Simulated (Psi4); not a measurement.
**B2PLYP/6-31G(d) (density fitting for correlation, spherical functions) run of CH5BClNO (SMILES NB(Cl)CO)**

What is the vertical ionisation energy of CH5BClNO at B2PLYP/6-31G* (density fitting for correlation, spherical functions)? 

Program for the calculation: Psi4 1.11.

3 further runs of the same task are left out: 2 that didn't finish, 1 set aside as unsound or not needed.

### Step 1. Starting point

CH5BClNO has 10 atoms, charge 0, and is taken as a singlet. As SMILES, `NB(Cl)CO`. The shape is that of a PBE0-D4/def2-TZVP optimisation. This is a higher conformer, about 10 kJ/mol above the lowest found by a separate search.

Bond lengths: N1–B2 1.386 Å, B2–Cl3 1.784 Å, B2–C4 1.577 Å, C4–O5 1.413 Å, N1–H6 1.005 Å, N1–H7 1.006 Å, C4–H8 1.096 Å, C4–H9 1.105 Å, O5–H10 0.962 Å. Some angles: N1–B2–Cl3 118.3°, N1–B2–C4 123.5°, Cl3–B2–C4 118.2°, B2–C4–O5 116.0°, B2–N1–H6 123.2°, B2–N1–H7 122.4°, B2–C4–H8 109.8°, B2–C4–H9 107.4°, O5–C4–H8 107.3°, O5–C4–H9 110.4°.

### Step 2. A single-point energy at B2PLYP/6-31G(d) (density fitting for correlation, spherical functions)

Input file calc.py:

```python
import psi4

psi4.set_memory('1600 MB')
psi4.set_num_threads(1)
psi4.core.set_output_file('run.log', False)

molecule = psi4.geometry("""
0 1
N
B 1 1.385665
Cl 2 1.783613 1 118.29046
C 2 1.576909 1 123.50394 3 -177.6581
O 4 1.41274 2 115.9592 1 -157.33717
H 1 1.005495 2 123.15892 4 -175.82414
H 1 1.005656 6 114.41853 2 -179.69227
H 4 1.096316 5 107.29721 2 -123.13013
H 4 1.104752 8 105.50089 5 117.73816
H 5 0.962413 4 107.75112 8 -150.74329
symmetry c1
no_reorient
no_com
""")

psi4.set_options({
    'basis': '6-31G*',
    'puream': True,
    'e_convergence': 1e-09,
    'd_convergence': 1e-08,
    'scf_type': 'pk',
    'dft_radial_points': 99,
    'dft_spherical_points': 590,
    'num_frozen_docc': 9,
})

E, wfn = psi4.energy('B2PLYP', molecule=molecule, return_wfn=True)
print('E =', round(E, 9))
```

On the command line:

```sh
$ python calc.py
```

run.log, shortened:

```text
[...]
  Running in c1 symmetry.
[...]
  Nuclear repulsion =  209.056374174492873
[...]
  Multiplicity = 1
[...]
  Nalpha       = 24
  Nbeta        = 24
[...]
    Number of basis functions: 84
[...]
   @RKS iter   1:  -655.40695888090875   -4.14821e-01   8.05999e-03 ADIIS/DIIS
[...]
   @RKS iter  12:  -655.61297928907902   -2.50111e-12   3.77435e-09 DIIS
[...]
    Orbital Energies [Eh]
    ---------------------
    Doubly Occupied:
       1A   -102.892745     2A    -19.718596     3A    -14.859592
       4A    -10.645170     5A     -9.905219     6A     -7.543728
       7A     -7.539836     8A     -7.539380     9A     -7.150108
      10A     -1.148022    11A     -1.018170    12A     -0.938807
      13A     -0.780754    14A     -0.617901    15A     -0.608144
      16A     -0.560724    17A     -0.513807    18A     -0.501786
      19A     -0.452873    20A     -0.413035    21A     -0.384960
      22A     -0.370051    23A     -0.355121    24A     -0.326035
[...]
  @RKS Final Energy:  -655.61297928907902
   => Energetics <=
    Nuclear Repulsion Energy =            209.0563741744928734
    One-Electron Energy =               -1316.8788146176339069
    Two-Electron Energy =                 478.5937791348583232
    DFT Exchange-Correlation Energy =     -26.3843179807963431
    Empirical Dispersion Energy =           0.0000000000000000
    VV10 Nonlocal Energy =                  0.0000000000000000
    Total Energy =                       -655.6129792890790213
[...]
 Multipole Moments:
 ------------------------------------------------------------------------------------
     Multipole            Electronic (a.u.)      Nuclear  (a.u.)        Total (a.u.)
 ------------------------------------------------------------------------------------
 L = 1.  Multiply by 2.5417464519 to convert [e a0] to [Debye]
 Dipole X            :          0.1627780           -0.4362008           -0.2734228
 Dipole Y            :         -5.6998002            5.7367811            0.0369809
 Dipole Z            :          1.1666195           -2.5675695           -1.4009500
 Magnitude           :                                                    1.4278615
[...]
```

On the terminal:

```text
E = -655.833138927
```

Run time: 14 s. Hardware: 1 thread of Intel Xeon 6975P-C (Granite Rapids), shared host; peak memory 0.88 GiB.

### Step 3. The doublet cation at the same level

Input file ch5bclno.inp:

```
memory 1600 mb

molecule mol {
  1 2
  N     -1.481300     0.770100     0.263800
  B     -0.131200     0.458300     0.272600
  Cl     0.978400     1.531400     1.166200
  C      0.484800    -0.764800    -0.509200
  O      1.724500    -1.243900    -0.030200
  H     -1.860400     1.585400     0.713900
  H     -2.164100     0.196600    -0.201200
  H     -0.217400    -1.606600    -0.495200
  H      0.570000    -0.469000    -1.570200
  H      2.179800    -0.508700     0.392200
  units angstrom
  symmetry c1
  no_reorient
  no_com
}

set {
  basis 6-31G*
  reference uks
  puream true
  e_convergence 1e-09
  d_convergence 1e-08
  scf_type pk
  dft_radial_points 99
  dft_spherical_points 590
  num_frozen_docc 9
  maxiter 100
}

energy("b2plyp")
```

On the command line:

```sh
$ psi4 ch5bclno.inp ch5bclno.out -n 1
```

ch5bclno.out, shortened:

```text
[...]
  Running in c1 symmetry.
[...]
  Nuclear repulsion =  209.056385076964602
[...]
  Multiplicity = 2
[...]
  Nalpha       = 24
  Nbeta        = 23
[...]
    Number of basis functions: 84
[...]
   @UKS iter   1:  -655.05798030178062   -6.58421e-02   7.21051e-03 ADIIS/DIIS
[...]
   @UKS iter  22:  -655.25432978601805   -5.91172e-12   5.85964e-09 DIIS
[...]
   @S^2 Observed:                7.576992754E-01
[...]
    Orbital Energies [Eh]
    ---------------------
    Alpha Occupied:
       1A   -103.076690     2A    -20.169232     3A    -15.043387
       4A    -10.925498     5A    -10.088583     6A     -7.727200
       7A     -7.722822     8A     -7.722761     9A     -7.362995
      10A     -1.564979    11A     -1.200079    12A     -1.123026
      13A     -1.087798    14A     -0.927752    15A     -0.883586
      16A     -0.839961    17A     -0.791998    18A     -0.776875
      19A     -0.716451    20A     -0.697406    21A     -0.628464
      22A     -0.591887    23A     -0.561130    24A     -0.531213
    Alpha Virtual:
      25A     -0.133245    26A     -0.098587    27A     -0.052064
[...]
  @UKS Final Energy:  -655.25432978601805
   => Energetics <=
    Nuclear Repulsion Energy =            209.0563850769646024
    One-Electron Energy =               -1305.3837405402045988
    Two-Electron Energy =                 467.2650126735975959
    DFT Exchange-Correlation Energy =     -26.1919869963755474
    Empirical Dispersion Energy =           0.0000000000000000
    VV10 Nonlocal Energy =                  0.0000000000000000
    Total Energy =                       -655.2543297860181610
[...]
 Multipole Moments:
 ------------------------------------------------------------------------------------
     Multipole            Electronic (a.u.)      Nuclear  (a.u.)        Total (a.u.)
 ------------------------------------------------------------------------------------
 L = 1.  Multiply by 2.5417464519 to convert [e a0] to [Debye]
 Dipole X            :        -38.8774295           39.3448538            0.4674244
 Dipole Y            :        -35.3866869           34.7212609           -0.6654260
 Dipole Z            :        -35.5834277           35.1067650           -0.4766627
 Magnitude           :                                                    0.9425946
[...]
```

Wall time 32 s (1 thread of Intel Xeon 6975P-C (Granite Rapids), shared host); peak memory 0.88 GiB.

### Step 4. Outcome

At B2PLYP/6-31G* (density fitting for correlation, spherical functions), 9 core orbitals frozen:

```
                                                                quantity          value
                                          singlet CH5BClNO: total energy  -655.83314 Eh
                     singlet CH5BClNO: HOMO energy (SCF part's orbitals)       -8.87 eV
                     singlet CH5BClNO: LUMO energy (SCF part's orbitals)        2.13 eV
                   singlet CH5BClNO: HOMO–LUMO gap (SCF part's orbitals)       11.00 eV
                                            doublet cation: total energy  -655.46941 Eh
doublet cation: HOMO energy (SCF part's orbitals) (highest over α and β)      -14.35 eV
 doublet cation: LUMO energy (SCF part's orbitals) (lowest over α and β)      -10.64 eV
                                                    doublet cation: ⟨S²⟩          0.758
                      vertical ionisation energy (to the doublet cation)       9.898 eV
```

The vertical ionisation energy comes to 9.90 eV (228 kcal/mol). −ε(HOMO) before ionisation, 8.87 eV, is 1.03 eV below this ionisation energy.
